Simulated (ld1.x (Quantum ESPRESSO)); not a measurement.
# A TM potential for gold, from input to tests, part 2 of 2

Aim: build the potential from the settings below, then test how well it stands in for the atom: other configurations, scattering, ghost states and the plane-wave cutoff that it needs.

ld1.x (Quantum ESPRESSO) 7.5; PBE, scalar-relativistic. The steps go on from the part before.

## 3. Testing the new file in other configurations

Au.test.in reads:

```
 &input
   title='Au', zed=79., rel=1, dft='PBE', iswitch=2,
   config='[Xe] 4f14 5d10 6s1 6p0'
 /
 &test
   file_pseudo='Au.UPF', nconf=8,
   configts(1)='5s2 5p6 5d10 6s1 6p0',
   configts(2)='5s2 5p6 5d10 6s0 6p0',
   configts(3)='5s2 5p6 5d9 6s0 6p0',
   configts(4)='5s2 5p6 5d8 6s0 6p0',
   configts(5)='5s2 5p6 5d9 6s1 6p0',
   configts(6)='5s1 5p6 5d10 6s1 6p0',
   configts(7)='5s2 5p6 5d9 6s1 6p1',
   configts(8)='5s2 5p6 5d9 6s2 6p0'
 /
```

Run with:

```sh
$ ld1.x < Au.test.in > Au.test.out
```

Au.test.out, the pseudopotential blocks:

```text
     ---------------------- Testing the pseudopotential ----------------------

     Au
     scalar relativistic calculation

     atomic number is 79.00   valence charge is 19.00
     dft =PBE   lsd =0 sic =0 latt =0  beta=0.20 tr2=1.0E-14
     mesh =1279 r(mesh) = 100.03820 xmin = -7.00 dx = 0.01250

     n l     nl             e AE (Ry)        e PS (Ry)    De AE-PS (Ry)
     1 0     5S   1( 2.00)       -7.96492       -7.96505        0.00013
     2 1     5P   1( 6.00)       -4.39388       -4.39393        0.00005
     3 2     5D   1(10.00)       -0.50544       -0.50545        0.00000
     2 0     6S   1( 1.00)       -0.42349       -0.43667        0.01318  !
     3 1     6P   1( 0.00)       -0.05661       -0.05767        0.00107

     eps = 5.3E-15  iter = 21

     Etot =  -38023.750736 Ry,  -19011.875368 Ha, -517339.483893 eV
     Etotps =  -272.485717 Ry,    -136.242858 Ha,   -3707.357046 eV

     Ekin =      86.548001 Ry,      43.274000 Ha,    1177.545542 eV
     Encl =    -573.761715 Ry,    -286.880858 Ha,   -7806.425822 eV
     Ehrt =     232.392006 Ry,     116.196003 Ha,    3161.854312 eV
     Ecxc =     -25.456892 Ry,     -12.728446 Ha,    -346.358656 eV
     Epseu=       7.792883 Ry,       3.896442 Ha,     106.027578 eV

     ---------------------- End of pseudopotential test ----------------------

     ---------------------- Testing the pseudopotential ----------------------

     Au
     scalar relativistic calculation

     atomic number is 79.00   valence charge is 19.00
     dft =PBE   lsd =0 sic =0 latt =0  beta=0.20 tr2=1.0E-14
     mesh =1279 r(mesh) = 100.03820 xmin = -7.00 dx = 0.01250

     n l     nl             e AE (Ry)        e PS (Ry)    De AE-PS (Ry)
     1 0     5S   1( 2.00)       -8.59035       -8.59840        0.00805  !
     2 1     5P   1( 6.00)       -5.02315       -5.03038        0.00724  !
     3 2     5D   1(10.00)       -1.12658       -1.13235        0.00577  !
     2 0     6S   1( 0.00)       -0.97100       -0.99082        0.01982  !
     3 1     6P   1( 0.00)       -0.49333       -0.49831        0.00498

     eps = 6.5E-15  iter = 17

     Etot =  -38023.059216 Ry,  -19011.529608 Ha, -517330.075284 eV
     Etotps =  -271.777470 Ry,    -135.888735 Ha,   -3697.720853 eV
     dEtot_ae =       0.691520 Ry
     dEtot_ps =       0.708247 Ry,   Delta E=      -0.016727 Ry

     Ekin =      86.788651 Ry,      43.394325 Ha,    1180.819751 eV
     Encl =    -562.051210 Ry,    -281.025605 Ha,   -7647.096277 eV
     Ehrt =     220.639932 Ry,     110.319966 Ha,    3001.959207 eV
     Ecxc =     -25.062471 Ry,     -12.531235 Ha,    -340.992287 eV
     Epseu=       7.907627 Ry,       3.953814 Ha,     107.588753 eV

     ---------------------- End of pseudopotential test ----------------------

     ---------------------- Testing the pseudopotential ----------------------

     Au
     scalar relativistic calculation

     atomic number is 79.00   valence charge is 19.00
     dft =PBE   lsd =0 sic =0 latt =0  beta=0.20 tr2=1.0E-14
     mesh =1279 r(mesh) = 100.03820 xmin = -7.00 dx = 0.01250

     n l     nl             e AE (Ry)        e PS (Ry)    De AE-PS (Ry)
     1 0     5S   1( 2.00)       -9.55530       -9.56445        0.00915  !
     2 1     5P   1( 6.00)       -5.97514       -5.98360        0.00846  !
     3 2     5D   1( 9.00)       -2.00902       -2.01583        0.00681  !
     2 0     6S   1( 0.00)       -1.67262       -1.69876        0.02614  !
     3 1     6P   1( 0.00)       -1.07406       -1.08208        0.00802  !

     eps = 1.8E-15  iter = 13

     Etot =  -38021.500442 Ry,  -19010.750221 Ha, -517308.867094 eV
     Etotps =  -270.212154 Ry,    -135.106077 Ha,   -3676.423650 eV
     dEtot_ae =       2.250293 Ry
     dEtot_ps =       2.273563 Ry,   Delta E=      -0.023269 Ry

     Ekin =      85.218408 Ry,      42.609204 Ha,    1159.455509 eV
     Encl =    -543.439017 Ry,    -271.719508 Ha,   -7393.864491 eV
     Ehrt =     204.322895 Ry,     102.161447 Ha,    2779.954603 eV
     Ecxc =     -24.163623 Ry,     -12.081812 Ha,    -328.762840 eV
     Epseu=       7.849183 Ry,       3.924591 Ha,     106.793568 eV

     ---------------------- End of pseudopotential test ----------------------

     ---------------------- Testing the pseudopotential ----------------------

     Au
     scalar relativistic calculation

     atomic number is 79.00   valence charge is 19.00
     dft =PBE   lsd =0 sic =0 latt =0  beta=0.20 tr2=1.0E-14
     mesh =1279 r(mesh) = 100.03820 xmin = -7.00 dx = 0.01250

     n l     nl             e AE (Ry)        e PS (Ry)    De AE-PS (Ry)
     1 0     5S   1( 2.00)      -10.63193      -10.64194        0.01000  !
     2 1     5P   1( 6.00)       -7.03233       -7.04182        0.00950  !
     3 2     5D   1( 8.00)       -2.98610       -2.99361        0.00750  !
     2 0     6S   1( 0.00)       -2.44533       -2.47867        0.03334  !
     3 1     6P   1( 0.00)       -1.73688       -1.74846        0.01158  !

     eps = 3.1E-15  iter = 16

     Etot =  -38019.010518 Ry,  -19009.505259 Ha, -517274.989951 eV
     Etotps =  -267.714487 Ry,    -133.857243 Ha,   -3642.441149 eV
     dEtot_ae =       4.740217 Ry
     dEtot_ps =       4.771230 Ry,   Delta E=      -0.031013 Ry

     Ekin =      83.000150 Ry,      41.500075 Ha,    1129.274573 eV
     Encl =    -522.521995 Ry,    -261.260998 Ha,   -7109.273914 eV
     Ehrt =     187.188368 Ry,      93.594184 Ha,    2546.827492 eV
     Ecxc =     -23.118892 Ry,     -11.559446 Ha,    -314.548551 eV
     Epseu=       7.737882 Ry,       3.868941 Ha,     105.279250 eV

     ---------------------- End of pseudopotential test ----------------------

     ---------------------- Testing the pseudopotential ----------------------

     Au
     scalar relativistic calculation

     atomic number is 79.00   valence charge is 19.00
     dft =PBE   lsd =0 sic =0 latt =0  beta=0.20 tr2=1.0E-14
     mesh =1279 r(mesh) = 100.03820 xmin = -7.00 dx = 0.01250

     n l     nl             e AE (Ry)        e PS (Ry)    De AE-PS (Ry)
     1 0     5S   1( 2.00)       -8.82866       -8.82855       -0.00011
     2 1     5P   1( 6.00)       -5.24728       -5.24752        0.00024
     3 2     5D   1( 9.00)       -1.29887       -1.29940        0.00053
     2 0     6S   1( 1.00)       -1.05448       -1.07338        0.01890  !
     3 1     6P   1( 0.00)       -0.54241       -0.54593        0.00352

     eps = 1.8E-15  iter = 18

     Etot =  -38022.859664 Ry,  -19011.429832 Ha, -517327.360245 eV
     Etotps =  -271.594298 Ry,    -135.797149 Ha,   -3695.228666 eV
     dEtot_ae =       0.891072 Ry
     dEtot_ps =       0.891419 Ry,   Delta E=      -0.000348 Ry

     Ekin =      85.301531 Ry,      42.650765 Ha,    1160.586450 eV
     Encl =    -557.087384 Ry,    -278.543692 Ha,   -7579.559992 eV
     Ehrt =     217.125122 Ry,     108.562561 Ha,    2954.137783 eV
     Ecxc =     -24.657868 Ry,     -12.328934 Ha,    -335.487388 eV
     Epseu=       7.724302 Ry,       3.862151 Ha,     105.094482 eV

     ---------------------- End of pseudopotential test ----------------------

     ---------------------- Testing the pseudopotential ----------------------

     Au
     scalar relativistic calculation

     atomic number is 79.00   valence charge is 19.00
     dft =PBE   lsd =0 sic =0 latt =0  beta=0.20 tr2=1.0E-14
     mesh =1279 r(mesh) = 100.03820 xmin = -7.00 dx = 0.01250

     n l     nl             e AE (Ry)        e PS (Ry)    De AE-PS (Ry)
     1 0     5S   1( 1.00)       -9.01718       -9.02435        0.00717  !
     2 1     5P   1( 6.00)       -5.39879       -5.40349        0.00470
     3 2     5D   1(10.00)       -1.37840       -1.37811       -0.00029
     2 0     6S   1( 1.00)       -1.06590       -1.08735        0.02145  !
     3 1     6P   1( 0.00)       -0.54479       -0.54879        0.00400

     eps = 1.8E-15  iter = 16

     Etot =  -38015.281439 Ry,  -19007.640719 Ha, -517224.253243 eV
     Etotps =  -264.006086 Ry,    -132.003043 Ha,   -3591.985795 eV
     dEtot_ae =       8.469297 Ry
     dEtot_ps =       8.479631 Ry,   Delta E=      -0.010334 Ry

     Ekin =      89.583865 Ry,      44.791932 Ha,    1218.850572 eV
     Encl =    -552.674297 Ry,    -276.337149 Ha,   -7519.516885 eV
     Ehrt =     215.069404 Ry,     107.534702 Ha,    2926.168304 eV
     Ecxc =     -24.444629 Ry,     -12.222315 Ha,    -332.586121 eV
     Epseu=       8.459572 Ry,       4.229786 Ha,     115.098335 eV

     ---------------------- End of pseudopotential test ----------------------

     ---------------------- Testing the pseudopotential ----------------------

     Au
     scalar relativistic calculation

     atomic number is 79.00   valence charge is 19.00
     dft =PBE   lsd =0 sic =0 latt =0  beta=0.20 tr2=1.0E-14
     mesh =1279 r(mesh) = 100.03820 xmin = -7.00 dx = 0.01250

     n l     nl             e AE (Ry)        e PS (Ry)    De AE-PS (Ry)
     1 0     5S   1( 2.00)       -8.33706       -8.33446       -0.00260
     2 1     5P   1( 6.00)       -4.75440       -4.75222       -0.00218
     3 2     5D   1( 9.00)       -0.80785       -0.80615       -0.00170
     2 0     6S   1( 1.00)       -0.59863       -0.61420        0.01557  !
     3 1     6P   1( 1.00)       -0.15364       -0.15518        0.00155

     eps = 2.0E-15  iter = 16

     Etot =  -38023.199732 Ry,  -19011.599866 Ha, -517331.987110 eV
     Etotps =  -271.937009 Ry,    -135.968504 Ha,   -3699.891489 eV
     dEtot_ae =       0.551003 Ry
     dEtot_ps =       0.548708 Ry,   Delta E=       0.002295 Ry

     Ekin =      85.465214 Ry,      42.732607 Ha,    1162.813476 eV
     Encl =    -566.437139 Ry,    -283.218569 Ha,   -7706.769883 eV
     Ehrt =     226.253858 Ry,     113.126929 Ha,    3078.340559 eV
     Ecxc =     -24.935164 Ry,     -12.467582 Ha,    -339.260189 eV
     Epseu=       7.716222 Ry,       3.858111 Ha,     104.984549 eV

     ---------------------- End of pseudopotential test ----------------------

     ---------------------- Testing the pseudopotential ----------------------

     Au
     scalar relativistic calculation

     atomic number is 79.00   valence charge is 19.00
     dft =PBE   lsd =0 sic =0 latt =0  beta=0.20 tr2=1.0E-14
     mesh =1279 r(mesh) = 100.03820 xmin = -7.00 dx = 0.01250

     n l     nl             e AE (Ry)        e PS (Ry)    De AE-PS (Ry)
     1 0     5S   1( 2.00)       -8.17975       -8.17194       -0.00781  !
     2 1     5P   1( 6.00)       -4.59597       -4.58916       -0.00681  !
     3 2     5D   1( 9.00)       -0.65775       -0.65260       -0.00516  !
     2 0     6S   1( 2.00)       -0.48970       -0.50204        0.01235  !
     3 1     6P   1( 0.00)       -0.08110       -0.08123        0.00013

     eps = 3.6E-16  iter = 18

     Etot =  -38023.626286 Ry,  -19011.813143 Ha, -517337.790677 eV
     Etotps =  -272.376792 Ry,    -136.188396 Ha,   -3705.875046 eV
     dEtot_ae =       0.124449 Ry
     dEtot_ps =       0.108925 Ry,   Delta E=       0.015524 Ry

     Ekin =      85.193711 Ry,      42.596856 Ha,    1159.119492 eV
     Encl =    -569.294241 Ry,    -284.647120 Ha,   -7745.642736 eV
     Ehrt =     229.207084 Ry,     114.603542 Ha,    3118.521252 eV
     Ecxc =     -25.109979 Ry,     -12.554990 Ha,    -341.638671 eV
     Epseu=       7.626632 Ry,       3.813316 Ha,     103.765617 eV

     ---------------------- End of pseudopotential test ----------------------
```

The tests as a table, with energies relative to 5s2 5p6 5d10 6s1 6p0.

```csv
valence configuration,charge,ΔE all-electron (eV),error AE − PS (meV)
5s2 5p6 5d10 6s0 6p0,+1,9.409,-228
5s2 5p6 5d9 6s0 6p0,+2,30.617,-317
5s2 5p6 5d8 6s0 6p0,+3,64.494,-422
5s2 5p6 5d9 6s1 6p0,+1,12.124,-4.7
5s1 5p6 5d10 6s1 6p0,+1,115.231,-141
5s2 5p6 5d9 6s1 6p1,0,7.497,+31
5s2 5p6 5d9 6s2 6p0,0,1.693,+211
```

## 4. Scattering by logarithmic derivatives

Taken from the files of the generation run. The phase is arctan(r·u′/u) with u = r·R, unwrapped, with energies in Ry. A pole is an energy at which the radial function vanishes at the test radius. The pseudo phase is shifted by a multiple of π to meet the all-electron one at the reference energy. Levels narrower than the energy grid can be missing from the poles. The last column is the largest difference on the grid between −1 and +1 Ry.

| channel | radius (bohr) | reference (Ry) | poles AE | poles PS | window around the reference with phases within 0.05 rad (Ry) | largest difference near zero (rad) |
| --- | --- | --- | --- | --- | --- | --- |
| s | 2.31 | -7.96 | -7.93, 2.92 | -7.93, 2.74 | below -0.6 | 0.073 |
| p | 2.31 | -4.39 | -4.30 | -4.30, 4.98 | the whole range | 0.036 |
| d | 2.31 | -0.51 | 0.12 | 0.12 | the whole range | 0.000 |

Phases (rad) along the scan:

| E (Ry) | s AE | s PS | d AE | d PS |
| --- | --- | --- | --- | --- |
| -10.00 | 1.422 | 1.422 | 1.433 | 1.433 |
| -9.52 | 1.416 | 1.416 | 1.430 | 1.430 |
| -9.04 | 1.410 | 1.410 | 1.426 | 1.426 |
| -8.56 | 1.399 | 1.399 | 1.422 | 1.422 |
| -8.08 | 1.333 | 1.333 | 1.418 | 1.418 |
| -7.60 | -1.724 | -1.724 | 1.413 | 1.413 |
| -7.12 | -1.741 | -1.741 | 1.407 | 1.407 |
| -6.64 | -1.751 | -1.752 | 1.401 | 1.401 |
| -6.16 | -1.762 | -1.762 | 1.394 | 1.394 |
| -5.68 | -1.773 | -1.773 | 1.387 | 1.387 |
| -5.20 | -1.785 | -1.785 | 1.378 | 1.378 |
| -4.72 | -1.800 | -1.800 | 1.367 | 1.367 |
| -4.24 | -1.818 | -1.818 | 1.355 | 1.355 |
| -3.76 | -1.839 | -1.840 | 1.339 | 1.339 |
| -3.28 | -1.868 | -1.868 | 1.319 | 1.319 |
| -2.80 | -1.906 | -1.907 | 1.292 | 1.292 |
| -2.32 | -1.960 | -1.962 | 1.252 | 1.252 |
| -1.84 | -2.043 | -2.048 | 1.185 | 1.185 |
| -1.36 | -2.189 | -2.199 | 1.031 | 1.031 |
| -0.88 | -2.488 | -2.517 | 0.363 | 0.363 |
| -0.40 | -3.143 | -3.214 | -1.223 | -1.223 |
| 0.08 | -3.905 | -3.962 | -1.556 | -1.556 |
| 0.56 | -4.288 | -4.320 | -1.675 | -1.675 |
| 1.04 | -4.467 | -4.488 | -1.752 | -1.752 |
| 1.52 | -4.567 | -4.583 | -1.821 | -1.821 |
| 2.00 | -4.631 | -4.646 | -1.902 | -1.903 |
| 2.48 | -4.678 | -4.691 | -2.017 | -2.018 |
| 2.96 | -4.715 | -4.728 | -2.214 | -2.216 |
| 3.44 | -4.746 | -4.760 | -2.618 | -2.624 |
| 3.92 | -4.774 | -4.790 | -3.361 | -3.373 |
| 4.40 | -4.802 | -4.821 | -3.979 | -3.987 |
| 4.88 | -4.831 | -4.854 | -4.273 | -4.278 |

## 5. Cutoff and ghost test in a Bessel basis

This step uses the generator's waves and projectors in a separate script. Basis: spherical Bessel functions vanishing at 20 bohr, q² up to the cutoff; potential fixed at the reference.

All-electron valence levels (Ry): 5p -4.3939, 6p -0.0566, 5d -0.5054, 5s -7.9649, 6s -0.4235. The lowest levels of each channel (Ry) by cutoff; the last column sums, over occupied levels, occupation times the distance from the level at 400 Ry. A positive value at high cutoff is not a bound level.

| cutoff (Ry) | p #1 | p #2 | d #1 | s #1 | s #2 | f #1 | Σ f·Δε (mRy) |
| --- | --- | --- | --- | --- | --- | --- | --- |
| 8 | -2.8692 | -0.0133 | 0.0508 | -6.3611 | -0.2860 | 0.1147 | 18069.8 |
| 18 | -4.1876 | -0.0490 | -0.3189 | -6.6662 | -0.3092 | 0.1147 | 5829.5 |
| 30 | -4.2429 | -0.0523 | -0.4834 | -7.3978 | -0.3667 | 0.1147 | 2331.9 |
| 50 | -4.3564 | -0.0557 | -0.5053 | -7.8760 | -0.4270 | 0.1147 | 414.5 |
| 80 | -4.3893 | -0.0575 | -0.5054 | -7.8978 | -0.4304 | 0.1147 | 169.0 |
| 120 | -4.3930 | -0.0576 | -0.5055 | -7.9569 | -0.4355 | 0.1147 | 23.2 |
| 140 | -4.3937 | -0.0576 | -0.5055 | -7.9615 | -0.4364 | 0.1147 | 8.8 |
| 180 | -4.3938 | -0.0576 | -0.5055 | -7.9624 | -0.4365 | 0.1147 | 6.3 |
| 230 | -4.3940 | -0.0576 | -0.5055 | -7.9647 | -0.4366 | 0.1147 | 0.8 |
| 300 | -4.3940 | -0.0576 | -0.5055 | -7.9649 | -0.4367 | 0.1147 | 0.2 |
| 400 | -4.3940 | -0.0576 | -0.5055 | -7.9651 | -0.4367 | 0.1147 | 0.0 |

The sum stays within 10 mRy from 140 Ry and within 1 mRy from 230 Ry. The sum leaves out empty levels, which can need more. Ghost test: no level below the all-electron spectrum of its channel (p, d, s, f tested).

## 6. What came out

The summary covers parts 1 to 2.

| quantity | value |
| --- | --- |
| cutoffs for 10 and 1 mRy, occupied levels | 140 Ry and 230 Ry |
| bound ghosts | none found |
| largest miss of a reference level | 179 meV (6s) |
| largest test error (AE − PS) | -422 meV, for 5s2 5p6 5d8 6s0 6p0 |
| largest phase difference near zero energy, channels read | 0.073 rad |

Already in the reference configuration the 6s level is off by 179 meV; it has no partial wave or projector of its own. By total energies transferability is poor: the largest error is 422 meV on 64.5 eV, for 5s2 5p6 5d8 6s0 6p0. That test lies far up in energy; among those under 40 eV, nearer to bonding, the largest error is 317 meV. It counts as very hard, with 140 Ry needed at the looser tolerance. The slowest occupied level is 5s: taken alone it needs 230 Ry to come within 1 mRy, against 140 Ry for 6s. The Bessel-basis test finds no level below the valence levels. Near zero energy the largest phase difference among the channels read is 0.07 rad, in the s channel. All of this concerns the isolated atom, not yet a solid.

Timing: the run behind this took 1.7 s (wall time) on one thread of Arm Neoverse V2. The machine was shared with other jobs.
